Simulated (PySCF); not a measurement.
# RhF6 (-2): ligand-field states

What do calculations give for the ligand-field states of RhF6 (-2)?

Programs: PySCF 2.14.0, with routines of our own; each step states its level. All values are computed. Atoms count from 0.

### 1 The starting structure

7 atoms, charge -2, states of the metal's open shell are computed; geometry from: model geometry, bond lengths from ionic radii.

### 2 Ligand-field states: state-averaged CASSCF in water

The job: settings as JSON, then the geometry in Å.

```
{"job": {"kind": "lf", "basis": {"metal": "x2c-TZVPall", "ligand": "x2c-SVPall"}, "nevpt": true, "solvent": "water"}, "charge": -2, "metal": "Rh", "open_shell": "d5"}
Rh     0.000000     0.000000     0.000000
F      0.000000     0.000000     1.900000
F      0.000000     0.000000    -1.900000
F      1.900000     0.000000     0.000000
F     -1.900000     0.000000     0.000000
F      0.000000     1.900000     0.000000
F     -0.000000    -1.900000     0.000000
```

Level: state-averaged CASSCF of the metal d shell, SC-NEVPT2 on the averaged canonical orbitals, state-interaction spin-orbit coupling.

Started as:

```
$ OMP_NUM_THREADS=1 python lf_run.py task.json out
```

This one command runs all jobs of the session in turn.

The log of the run:

```text
basis functions 147, electrons 101, active (5e, 5o)
stage 1: DIIS on the effective Fock matrix, level shift 0.30
cycle   1  E = -5374.5460137497  dE = -5.375e+03  max|g| = 2.394e+00
cycle   2  E = -5375.0633283906  dE = -5.173e-01  max|g| = 1.268e+00
cycle   3  E = -5377.4299331949  dE = -2.367e+00  max|g| = 8.951e-01
cycle   4  E = -5377.8998473025  dE = -4.699e-01  max|g| = 1.726e-01
cycle   5  E = -5377.9443222680  dE = -4.447e-02  max|g| = 8.568e-02
cycle   6  E = -5377.9574745501  dE = -1.315e-02  max|g| = 2.746e-02
cycle   7  E = -5377.9590190154  dE = -1.544e-03  max|g| = 2.165e-02
cycle   8  E = -5377.9594105715  dE = -3.916e-04  max|g| = 5.148e-03
cycle   9  E = -5377.9594780440  dE = -6.747e-05  max|g| = 4.169e-03
cycle  10  E = -5377.9594793870  dE = -1.343e-06  max|g| = 2.054e-03
cycle  11  E = -5377.9594795784  dE = -1.914e-07  max|g| = 2.097e-03
cycle  12  E = -5377.9594817690  dE = -2.191e-06  max|g| = 1.886e-03
cycle  13  E = -5377.9594825939  dE = -8.249e-07  max|g| = 1.754e-03
cycle  14  E = -5377.9594840694  dE = -1.476e-06  max|g| = 1.179e-03
cycle  15  E = -5377.9594855179  dE = -1.449e-06  max|g| = 1.038e-03
cycle  16  E = -5377.9594863445  dE = -8.266e-07  max|g| = 7.321e-04
cycle  17  E = -5377.9594867360  dE = -3.915e-07  max|g| = 5.974e-04
cycle  18  E = -5377.9594869779  dE = -2.419e-07  max|g| = 5.212e-04
cycle  19  E = -5377.9594871293  dE = -1.514e-07  max|g| = 4.239e-04
cycle  20  E = -5377.9594872228  dE = -9.354e-08  max|g| = 3.444e-04
cycle  21  E = -5377.9594872853  dE = -6.249e-08  max|g| = 2.789e-04
cycle  22  E = -5377.9594873246  dE = -3.933e-08  max|g| = 2.282e-04
cycle  23  E = -5377.9594873515  dE = -2.690e-08  max|g| = 1.858e-04
cycle  24  E = -5377.9594873695  dE = -1.794e-08  max|g| = 1.510e-04
cycle  25  E = -5377.9594873817  dE = -1.223e-08  max|g| = 1.217e-04
cycle  26  E = -5377.9594873896  dE = -7.921e-09  max|g| = 9.818e-05
cycle  27  E = -5377.9594873948  dE = -5.217e-09  max|g| = 7.888e-05
cycle  28  E = -5377.9594873982  dE = -3.389e-09  max|g| = 6.333e-05
cycle  29  E = -5377.9594874004  dE = -2.185e-09  max|g| = 5.084e-05
cycle  30  E = -5377.9594874018  dE = -1.403e-09  max|g| = 4.081e-05
cycle  31  E = -5377.9594874027  dE = -8.713e-10  max|g| = 3.309e-05
cycle  32  E = -5377.9594874032  dE = -5.612e-10  max|g| = 2.695e-05
cycle  33  E = -5377.9594874036  dE = -3.738e-10  max|g| = 2.196e-05
cycle  34  E = -5377.9594874039  dE = -2.474e-10  max|g| = 1.792e-05
cycle  35  E = -5377.9594874040  dE = -1.646e-10  max|g| = 1.465e-05
cycle  36  E = -5377.9594874041  dE = -1.064e-10  max|g| = 1.199e-05
cycle  37  E = -5377.9594874042  dE = -7.276e-11  max|g| = 9.837e-06
converged average energy = -5377.9594874042

 mult deg   label        CASSCF/cm-1   NEVPT2/cm-1
   2   3   2T2g                0.0           0.0
   4   3   4T1g            14348.1       19713.6
   4   3   4T2g            20674.4       24199.3
   2   3   2T1g            24570.2       28892.2
   2   1   2A2g            25198.1       29856.1
   6   1   6A1g            18527.2       31485.1
   2   3   2T2g            27437.1       31578.2
   2   2   2Eg             29410.1       33238.0
   2   3   2T1g            34871.5       37077.5
   2   3   2T2g            36134.3       37254.0
   2   1   2A1g            40121.0       40929.6
   2   2   2Eg             45221.1       48694.6
   4   1   4A1g            39512.6       49391.8
   4   2   4Eg             41096.8       50436.8
   4   3   4T2g            43801.0       53029.4
   4   2   4Eg             45838.2       53630.0
   2   1   2A1g            50076.7       58411.6
   4   1   4A2g            56128.0       60065.6
   2   3   2T2g            52710.2       60511.2
   2   2   2Eg             55421.8       61672.3
   4   3   4T1g            54314.2       61805.2
   2   3   2T2g            57635.8       64388.6
   2   3   2T1g            57883.8       64538.6
   2   1   2A2g            59934.2       65500.9
   2   3   2T1g            60375.3       65518.5
   2   1   2A1g            62510.5       67008.6
   2   2   2Eg             63603.4       67835.7
   2   3   2T1g            66751.2       72487.3
   2   3   2T2g            70257.7       74414.9
   2   2   2Eg             73249.1       74640.4
   4   3   4T1g            74178.4       85623.6
   2   3   2T1g            82080.9       88303.3
   2   3   2T2g            85751.1       89780.9
   4   3   4T2g            80761.0       90384.0
   2   3   2T1g            86439.5       90417.4
   2   1   2A2g            84734.6       95100.9
   2   3   2T2g            92186.0       95776.3
   2   2   2Eg             90444.0       98704.7
   2   3   2T2g            95225.5      102469.3
   2   3   2T1g           101347.7      104650.0
   2   1   2A1g           101370.7      106511.1
   2   2   2Eg            115681.1      116957.1
   2   3   2T2g           123334.1      131379.2

spin-orbit levels / cm-1
      0.00  x2  2T2g 0.99
   2317.11  x4  2T2g 0.99
  20781.60  x4  4T1g 0.94 4T2g 0.03
  21071.79  x2  4T1g 0.96
  21508.38  x4  4T1g 0.98
  21821.46  x2  4T1g 0.99
  25696.42  x2  4T2g 0.98
  25795.09  x4  4T2g 0.96 4T1g 0.03
  26034.53  x4  4T2g 0.96
  26138.68  x2  4T2g 0.96
  30066.71  x4  2T1g 0.95
  31185.23  x2  2T1g 0.98
  31593.48  x2  2A2g 0.93 2T2g 0.04
  33104.89  x2  2T2g 0.92 2A2g 0.04
  33432.46  x4  6A1g 0.86 2T2g 0.11
  33458.71  x2  6A1g 0.96
  33560.72  x4  2T2g 0.84 6A1g 0.11
  35098.21  x4  2Eg 0.96
  38045.49  x4  2T2g 0.58 2T1g 0.41
  38863.83  x2  2T1g 0.96
```

Run time: 21 s. Hardware: 1 thread of Arm Neoverse V2, shared host; peak memory 0.36 GiB.

Warnings kept with the result: strongly covalent, metal-shell active space is small for this complex.

From this job:

```
             quantity      value
spin-orbit constant ζ  1261 cm⁻¹
```

Powder susceptibility:

```
T (K)  χT (cm³ K/mol)  μ(eff)
    2           0.399    1.79
    5           0.401    1.79
   10           0.403    1.80
   20           0.408    1.81
   30           0.413    1.82
   50           0.423    1.84
   75           0.436    1.87
  100           0.448    1.89
  150           0.473    1.94
  200           0.497    1.99
  250           0.522    2.04
  300           0.547    2.09
```

### 3 Ligand-field states: state-averaged CASSCF (bond length × 0.92) in water

The job: settings as JSON, then the geometry in Å.

```
{"job": {"kind": "lf", "basis": {"metal": "x2c-TZVPall", "ligand": "x2c-SVPall"}, "nevpt": true, "solvent": "water", "reuse": true}, "charge": -2, "metal": "Rh", "open_shell": "d5"}
Rh     0.000000     0.000000     0.000000
F      0.000000     0.000000     1.748000
F      0.000000     0.000000    -1.748000
F      1.748000     0.000000     0.000000
F     -1.748000     0.000000     0.000000
F      0.000000     1.748000     0.000000
F     -0.000000    -1.748000     0.000000
```

Level: state-averaged CASSCF of the metal d shell, SC-NEVPT2 on the averaged canonical orbitals, state-interaction spin-orbit coupling.

The log of the run:

```text
basis functions 147, electrons 101, active (5e, 5o)
start from the orbitals of the previous structure
stage 1: DIIS on the effective Fock matrix, level shift 0.30
cycle   1  E = -5373.0411846942  dE = -5.373e+03  max|g| = 6.908e+00
cycle   2  E = -5377.5436200770  dE = -4.502e+00  max|g| = 8.101e-01
cycle   3  E = -5377.7110899152  dE = -1.675e-01  max|g| = 1.741e-01
cycle   4  E = -5377.7566134026  dE = -4.552e-02  max|g| = 6.153e-02
cycle   5  E = -5377.7599429282  dE = -3.330e-03  max|g| = 2.298e-02
cycle   6  E = -5377.7606852105  dE = -7.423e-04  max|g| = 1.166e-02
cycle   7  E = -5377.7608189928  dE = -1.338e-04  max|g| = 6.141e-03
cycle   8  E = -5377.7608467651  dE = -2.777e-05  max|g| = 3.194e-03
cycle   9  E = -5377.7608525356  dE = -5.771e-06  max|g| = 1.563e-03
cycle  10  E = -5377.7608538162  dE = -1.281e-06  max|g| = 7.050e-04
cycle  11  E = -5377.7608540669  dE = -2.507e-07  max|g| = 3.124e-04
cycle  12  E = -5377.7608541191  dE = -5.221e-08  max|g| = 1.358e-04
cycle  13  E = -5377.7608541297  dE = -1.064e-08  max|g| = 5.771e-05
cycle  14  E = -5377.7608541318  dE = -2.122e-09  max|g| = 2.406e-05
cycle  15  E = -5377.7608541323  dE = -4.393e-10  max|g| = 9.904e-06
converged average energy = -5377.7608541323

 mult deg   label        CASSCF/cm-1   NEVPT2/cm-1
   2   3   2T2g                0.0           0.0
   4   3   4T1g            27191.8       31093.2
   4   3   4T2g            33749.0       35494.0
   2   3   2T1g            37306.4       40161.9
   2   1   2A2g            37697.8       40774.7
   2   3   2T2g            40100.3       42576.0
   2   2   2Eg             41991.0       44114.7
   2   3   2T1g            47979.6       48094.2
   2   3   2T2g            48948.4       48221.0
   2   1   2A1g            53236.3       51625.5
   6   1   6A1g            44223.2       54356.0
   2   2   2Eg             60612.8       59496.6
   4   1   4A1g            64975.1       72171.1
   4   2   4Eg             66471.2       73119.8
   4   3   4T2g            68881.1       75209.7
   4   2   4Eg             71255.0       76090.1
   2   1   2A1g            75307.4       81177.6
   2   3   2T2g            77842.0       82881.0
   4   1   4A2g            82129.9       83078.1
   4   3   4T1g            79233.4       83635.2
   2   2   2Eg             79678.3       84165.5
   2   3   2T2g            82592.7       86572.5
   2   3   2T1g            82935.1       86870.6
   2   1   2A2g            85161.1       87762.1
   2   3   2T1g            85696.3       87792.7
   2   1   2A1g            87513.7       89366.1
   2   2   2Eg             87739.0       89628.9
   2   3   2T1g            91709.9       94328.5
   2   3   2T2g            95761.9       96220.0
   2   2   2Eg             98201.6       96815.4
   2   3   2T1g           110395.4      106230.7
   2   3   2T2g           113971.4      109661.2
   4   3   4T1g           111472.2      119361.1
   4   3   4T2g           118251.6      123977.4
   2   3   2T1g           121775.3      128012.1
   2   1   2A2g           121814.5      128568.9
   2   3   2T2g           126612.4      130828.5
   2   2   2Eg            127112.8      132124.8
   2   3   2T2g           132773.7      136277.7
   2   3   2T1g           136582.0      137895.7
   2   1   2A1g           138459.5      139610.8
   2   2   2Eg            151531.9      149539.9
   2   3   2T2g           170851.5      176646.7

spin-orbit levels / cm-1
      0.00  x2  2T2g 0.99
   2221.35  x4  2T2g 0.99
  32108.93  x4  4T1g 0.95 4T2g 0.03
  32367.52  x2  4T1g 0.98
  32764.37  x4  4T1g 0.98
  33091.51  x2  4T1g 0.99
  36829.31  x2  4T2g 0.98
  36927.20  x4  4T2g 0.96 4T1g 0.03
  37228.46  x4  4T2g 0.96
  37372.22  x2  4T2g 0.96
  41230.38  x4  2T1g 0.94
  42341.03  x2  2T1g 0.98
  42406.20  x2  2A2g 0.94 2T2g 0.04
  43996.83  x2  2T2g 0.95 2A2g 0.03
  44441.70  x4  2T2g 0.95
  45868.71  x4  2Eg 0.97
  48996.19  x4  2T2g 0.63 2T1g 0.36
  49725.48  x2  2T1g 0.98
  50150.74  x4  2T1g 0.63 2T2g 0.36
  50591.50  x2  2T2g 0.99
```

It took 11 s on 1 thread of Arm Neoverse V2, shared host; peak memory 0.37 GiB.

Warnings kept with the result: strongly covalent, metal-shell active space is small for this complex.

Key values:

| quantity | value |
| --- | --- |
| spin-orbit constant ζ | 1275 cm⁻¹ |

Powder susceptibility:

| T (K) | χT (cm³ K/mol) | μ(eff) |
| --- | --- | --- |
| 2 | 0.369 | 1.72 |
| 20 | 0.378 | 1.74 |
| 100 | 0.416 | 1.82 |
| 300 | 0.512 | 2.02 |

### 4 Ligand-field states: state-averaged CASSCF (bond length × 0.95) in water

The job: settings as JSON, then the geometry in Å.

```
{"job": {"kind": "lf", "basis": {"metal": "x2c-TZVPall", "ligand": "x2c-SVPall"}, "nevpt": true, "solvent": "water", "reuse": true}, "charge": -2, "metal": "Rh", "open_shell": "d5"}
Rh     0.000000     0.000000     0.000000
F      0.000000     0.000000     1.805000
F      0.000000     0.000000    -1.805000
F      1.805000     0.000000     0.000000
F     -1.805000     0.000000     0.000000
F      0.000000     1.805000     0.000000
F     -0.000000    -1.805000     0.000000
```

Level: state-averaged CASSCF of the metal d shell, SC-NEVPT2 on the averaged canonical orbitals, state-interaction spin-orbit coupling.

The log of the run:

```text
basis functions 147, electrons 101, active (5e, 5o)
start from the orbitals of the previous structure
stage 1: DIIS on the effective Fock matrix, level shift 0.30
cycle   1  E = -5376.9497522038  dE = -5.377e+03  max|g| = 3.091e+00
cycle   2  E = -5377.8375952452  dE = -8.878e-01  max|g| = 2.845e-01
cycle   3  E = -5377.8645389440  dE = -2.694e-02  max|g| = 6.343e-02
cycle   4  E = -5377.8665299193  dE = -1.991e-03  max|g| = 2.494e-02
cycle   5  E = -5377.8671613877  dE = -6.315e-04  max|g| = 8.949e-03
cycle   6  E = -5377.8672428007  dE = -8.141e-05  max|g| = 4.201e-03
cycle   7  E = -5377.8672619842  dE = -1.918e-05  max|g| = 2.307e-03
cycle   8  E = -5377.8672660328  dE = -4.049e-06  max|g| = 1.212e-03
cycle   9  E = -5377.8672672399  dE = -1.207e-06  max|g| = 6.018e-04
cycle  10  E = -5377.8672674029  dE = -1.631e-07  max|g| = 2.993e-04
cycle  11  E = -5377.8672674452  dE = -4.227e-08  max|g| = 1.358e-04
cycle  12  E = -5377.8672674543  dE = -9.153e-09  max|g| = 5.957e-05
cycle  13  E = -5377.8672674562  dE = -1.887e-09  max|g| = 2.576e-05
cycle  14  E = -5377.8672674566  dE = -3.938e-10  max|g| = 1.110e-05
cycle  15  E = -5377.8672674567  dE = -9.550e-11  max|g| = 4.658e-06
converged average energy = -5377.8672674567

 mult deg   label        CASSCF/cm-1   NEVPT2/cm-1
   2   3   2T2g                0.0           0.0
   4   3   4T1g            21656.7       26053.4
   4   3   4T2g            28145.0       30509.1
   2   3   2T1g            31847.5       35195.7
   2   1   2A2g            32308.1       35923.1
   2   3   2T2g            34661.4       37701.6
   2   2   2Eg             36581.1       39288.1
   2   3   2T1g            42393.7       43237.5
   2   3   2T2g            43498.2       43401.9
   6   1   6A1g            33084.2       44198.4
   2   1   2A1g            47677.4       46885.8
   2   2   2Eg             54331.3       54743.4
   4   1   4A1g            53999.0       62121.9
   4   2   4Eg             55519.7       63114.4
   4   3   4T2g            58019.7       65370.1
   4   2   4Eg             60297.1       66162.9
   2   1   2A1g            64433.0       71188.0
   2   3   2T2g            66999.3       73010.9
   4   1   4A2g            71006.9       73047.3
   4   3   4T1g            68466.5       73939.3
   2   2   2Eg             69135.1       74265.4
   2   3   2T2g            71828.9       76781.4
   2   3   2T1g            72140.2       77030.3
   2   1   2A2g            74312.4       77959.0
   2   3   2T1g            74805.7       77991.4
   2   1   2A1g            76752.5       79544.1
   2   2   2Eg             77249.7       79977.6
   2   3   2T1g            80977.1       84678.4
   2   3   2T2g            84857.8       86590.5
   2   2   2Eg             87453.3       87110.6
   2   3   2T1g            98934.2       97276.2
   2   3   2T2g           102359.5      100745.4
   4   3   4T1g            95290.9      104476.3
   4   3   4T2g           102022.5      109178.3
   2   3   2T1g           105934.1      112595.6
   2   1   2A2g           105738.6      113800.8
   2   3   2T2g           111295.9      115548.4
   2   2   2Eg            111192.9      117407.0
   2   3   2T2g           116567.5      121500.7
   2   3   2T1g           121175.8      123301.2
   2   1   2A1g           122420.1      125068.8
   2   2   2Eg            135976.7      135231.6
   2   3   2T2g           150039.1      156832.7

spin-orbit levels / cm-1
      0.00  x2  2T2g 0.99
   2259.86  x4  2T2g 0.99
  27096.24  x4  4T1g 0.95 4T2g 0.03
  27366.53  x2  4T1g 0.98
  27771.31  x4  4T1g 0.98
  28093.33  x2  4T1g 0.99
  31903.86  x2  4T2g 0.98
  32002.02  x4  4T2g 0.96 4T1g 0.03
  32282.36  x4  4T2g 0.96
  32412.83  x2  4T2g 0.96
  36303.65  x4  2T1g 0.94
  37419.71  x2  2T1g 0.98
  37595.20  x2  2A2g 0.93 2T2g 0.04
  39166.38  x2  2T2g 0.94 2A2g 0.03
  39607.51  x4  2T2g 0.95
  41081.42  x4  2Eg 0.97
  44176.87  x4  2T2g 0.60 2T1g 0.38
  44928.93  x2  2T1g 0.97
  45354.21  x4  2T1g 0.60 2T2g 0.38
  45799.64  x2  2T2g 0.99
```

Run time: 11 s. Hardware: 1 thread of Arm Neoverse V2, shared host; peak memory 0.37 GiB.

Warnings kept with the result: strongly covalent, metal-shell active space is small for this complex.

In short:

```
             quantity      value
spin-orbit constant ζ  1271 cm⁻¹
```

Powder susceptibility:

| T (K) | χT (cm³ K/mol) | μ(eff) |
| --- | --- | --- |
| 2 | 0.381 | 1.74 |
| 20 | 0.389 | 1.76 |
| 100 | 0.428 | 1.85 |
| 300 | 0.525 | 2.05 |

### 5 Ligand-field states: state-averaged CASSCF (bond length × 0.98) in water

The job: settings as JSON, then the geometry in Å.

```
{"job": {"kind": "lf", "basis": {"metal": "x2c-TZVPall", "ligand": "x2c-SVPall"}, "nevpt": true, "solvent": "water", "reuse": true}, "charge": -2, "metal": "Rh", "open_shell": "d5"}
Rh     0.000000     0.000000     0.000000
F      0.000000     0.000000     1.862000
F      0.000000     0.000000    -1.862000
F      1.862000     0.000000     0.000000
F     -1.862000     0.000000     0.000000
F      0.000000     1.862000     0.000000
F     -0.000000    -1.862000     0.000000
```

With the program's defaults for keys left out, this is: state-averaged CASSCF of the metal d shell, SC-NEVPT2 on the averaged canonical orbitals, state-interaction spin-orbit coupling.

The log of the run:

```text
basis functions 147, electrons 101, active (5e, 5o)
start from the orbitals of the previous structure
stage 1: DIIS on the effective Fock matrix, level shift 0.30
cycle   1  E = -5377.2547034863  dE = -5.377e+03  max|g| = 2.719e+00
cycle   2  E = -5377.9093661821  dE = -6.547e-01  max|g| = 2.003e-01
cycle   3  E = -5377.9308666110  dE = -2.150e-02  max|g| = 5.902e-02
cycle   4  E = -5377.9323506896  dE = -1.484e-03  max|g| = 2.599e-02
cycle   5  E = -5377.9331211545  dE = -7.705e-04  max|g| = 9.463e-03
cycle   6  E = -5377.9332100168  dE = -8.886e-05  max|g| = 4.232e-03
cycle   7  E = -5377.9332333048  dE = -2.329e-05  max|g| = 2.398e-03
cycle   8  E = -5377.9332367534  dE = -3.449e-06  max|g| = 1.260e-03
cycle   9  E = -5377.9332382341  dE = -1.481e-06  max|g| = 6.336e-04
cycle  10  E = -5377.9332384611  dE = -2.270e-07  max|g| = 3.111e-04
cycle  11  E = -5377.9332385116  dE = -5.047e-08  max|g| = 1.413e-04
cycle  12  E = -5377.9332385215  dE = -9.937e-09  max|g| = 6.266e-05
cycle  13  E = -5377.9332385236  dE = -2.102e-09  max|g| = 2.723e-05
cycle  14  E = -5377.9332385241  dE = -4.211e-10  max|g| = 1.187e-05
cycle  15  E = -5377.9332385242  dE = -1.073e-10  max|g| = 5.050e-06
converged average energy = -5377.9332385242

 mult deg   label        CASSCF/cm-1   NEVPT2/cm-1
   2   3   2T2g                0.0           0.0
   4   3   4T1g            17019.5       21963.4
   4   3   4T2g            23416.1       26444.0
   2   3   2T1g            27241.3       31138.8
   2   1   2A2g            27795.9       32002.1
   2   3   2T2g            30083.9       33748.3
   2   2   2Eg             32035.5       35379.7
   6   1   6A1g            23821.4       35986.8
   2   3   2T1g            37642.9       39269.2
   2   3   2T2g            38852.5       39448.5
   2   1   2A1g            42920.8       43031.2
   2   2   2Eg             48685.6       50852.1
   4   1   4A1g            44804.2       53926.9
   4   2   4Eg             46359.8       54954.0
   4   3   4T2g            48975.2       57403.0
   4   2   4Eg             51116.2       58084.6
   2   1   2A1g            55317.5       62991.7
   4   1   4A2g            61589.4       64735.2
   2   3   2T2g            57923.6       64962.1
   4   3   4T1g            59474.9       66098.0
   2   2   2Eg             60397.2       66163.7
   2   3   2T2g            62816.3       68800.7
   2   3   2T1g            63089.1       68990.7
   2   1   2A2g            65192.4       69943.5
   2   3   2T1g            65652.2       69969.5
   2   1   2A1g            67715.1       71489.8
   2   2   2Eg             68552.0       72140.9
   2   3   2T1g            71956.4       76821.6
   2   3   2T2g            75623.6       78741.4
   2   2   2Eg             78428.9       79109.1
   2   3   2T1g            88618.3       91200.6
   4   3   4T1g            81840.5       92338.8
   2   3   2T2g            92025.9       93758.3
   4   3   4T2g            88492.5       97085.9
   2   3   2T1g            93214.9       98667.5
   2   1   2A2g            92363.3      101760.2
   2   3   2T2g            98980.2      102724.9
   2   2   2Eg             97971.4      105378.5
   2   3   2T2g           102994.3      109333.7
   2   3   2T1g           108499.2      111323.2
   2   1   2A1g           109030.4      113144.7
   2   2   2Eg            123047.7      123493.8
   2   3   2T2g           132943.1      140518.8

spin-orbit levels / cm-1
      0.00  x2  2T2g 0.99
   2295.42  x4  2T2g 0.99
  23025.03  x4  4T1g 0.94 4T2g 0.03
  23307.53  x2  4T1g 0.97
  23727.88  x4  4T1g 0.98
  24044.57  x2  4T1g 0.99
  27900.15  x2  4T2g 0.98
  27998.73  x4  4T2g 0.96 4T1g 0.03
  28255.34  x4  4T2g 0.96
  28370.54  x2  4T2g 0.96
  32286.76  x4  2T1g 0.95
  33405.33  x2  2T1g 0.98
  33713.87  x2  2A2g 0.93 2T2g 0.04
  35254.65  x2  2T2g 0.94 2A2g 0.04
  35691.69  x4  2T2g 0.95
  37204.67  x4  2Eg 0.96
  37884.57  x2  6A1g 0.98
  37891.32  x4  6A1g 0.97
  40230.82  x4  2T2g 0.58 2T1g 0.40
  41018.96  x2  2T1g 0.97
```

It took 11 s on 1 thread of Arm Neoverse V2, shared host; peak memory 0.37 GiB.

Warnings kept with the result: strongly covalent, metal-shell active space is small for this complex.

In short:

| quantity | value |
| --- | --- |
| spin-orbit constant ζ | 1265 cm⁻¹ |

Powder susceptibility:

```csv
T (K),χT (cm³ K/mol),μ(eff)
2,0.392,1.77
20,0.401,1.79
100,0.440,1.88
300,0.538,2.08
```

(Part 1 of 2 ends here.)
